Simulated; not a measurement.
Input:

```yaml
crystal:
  lattice:
    - [6.15687, 0.0, 0.0]
    - [0.0, 5.61841, 0.0]
    - [0.0, 0.0, 22.570294]
  atoms:
    - { symbol: Li, position: [0.5, 0.0, 0.166475] }
    - { symbol: Li, position: [0.0, 0.0, 0.166475] }
    - { symbol: H, position: [0.25, 0.5748, 0.1803119] }
    - { symbol: H, position: [0.75, 0.4252, 0.1803119] }
    - { symbol: S, position: [0.75, 0.26171, 0.2239897] }
    - { symbol: S, position: [0.25, 0.73829, 0.2239897] }
    - { symbol: Li, position: [0.5, 0.5, 0.044306] }
    - { symbol: Li, position: [0.0, 0.5, 0.044306] }
    - { symbol: H, position: [0.25, 0.0748, 0.0581429] }
    - { symbol: H, position: [0.75, 0.9252, 0.0581429] }
    - { symbol: S, position: [0.75, 0.76171, 0.1018207] }
    - { symbol: S, position: [0.25, 0.23829, 0.1018207] }
    - { symbol: Li, position: [0.5, 0.0, 0.410813] }
    - { symbol: Li, position: [0.0, 0.0, 0.410813] }
    - { symbol: H, position: [0.25, 0.5748, 0.4246499] }
    - { symbol: H, position: [0.75, 0.4252, 0.4246499] }
    - { symbol: S, position: [0.75, 0.26171, 0.4683277] }
    - { symbol: S, position: [0.25, 0.73829, 0.4683277] }
    - { symbol: Li, position: [0.5, 0.5, 0.288644] }
    - { symbol: Li, position: [0.0, 0.5, 0.288644] }
    - { symbol: H, position: [0.25, 0.0748, 0.3024809] }
    - { symbol: H, position: [0.75, 0.9252, 0.3024809] }
    - { symbol: S, position: [0.75, 0.76171, 0.3461587] }
    - { symbol: S, position: [0.25, 0.23829, 0.3461587] }
    - { symbol: H, position: [0.2518597, 0.9229739, 0.5423188] }
    - { symbol: H, position: [0.3534299, 1.0059491, 0.5423188] }
basis:
  ecutwfc: 500.0
kpoints:
  mp_grid: { grid: [2, 2, 1] }
hamiltonian:
  xc: r2scan
scf:
  occupations: { method: fermi_dirac, width: 0.05 }
  lower_state_search: "off"
relax:
  f_tol: 0.03
  max_steps: 60
  adjacent_minimum: "off"
  constraints: [{ sites: [6, 7, 8, 9, 10, 11] }]
```

Launched with:

```bash
$ dft run input.yaml --threads 2 --pin off --max-ram 5120MiB --backend cpu --events-out ev --progress --plain --runs-dir out
```

Hardware: 2 threads of Arm Neoverse V1, on a shared host.

Roughly how long does this run take, and how much memory?

9.2 min, with a peak of 2.5 GiB, for 14 ionic steps.
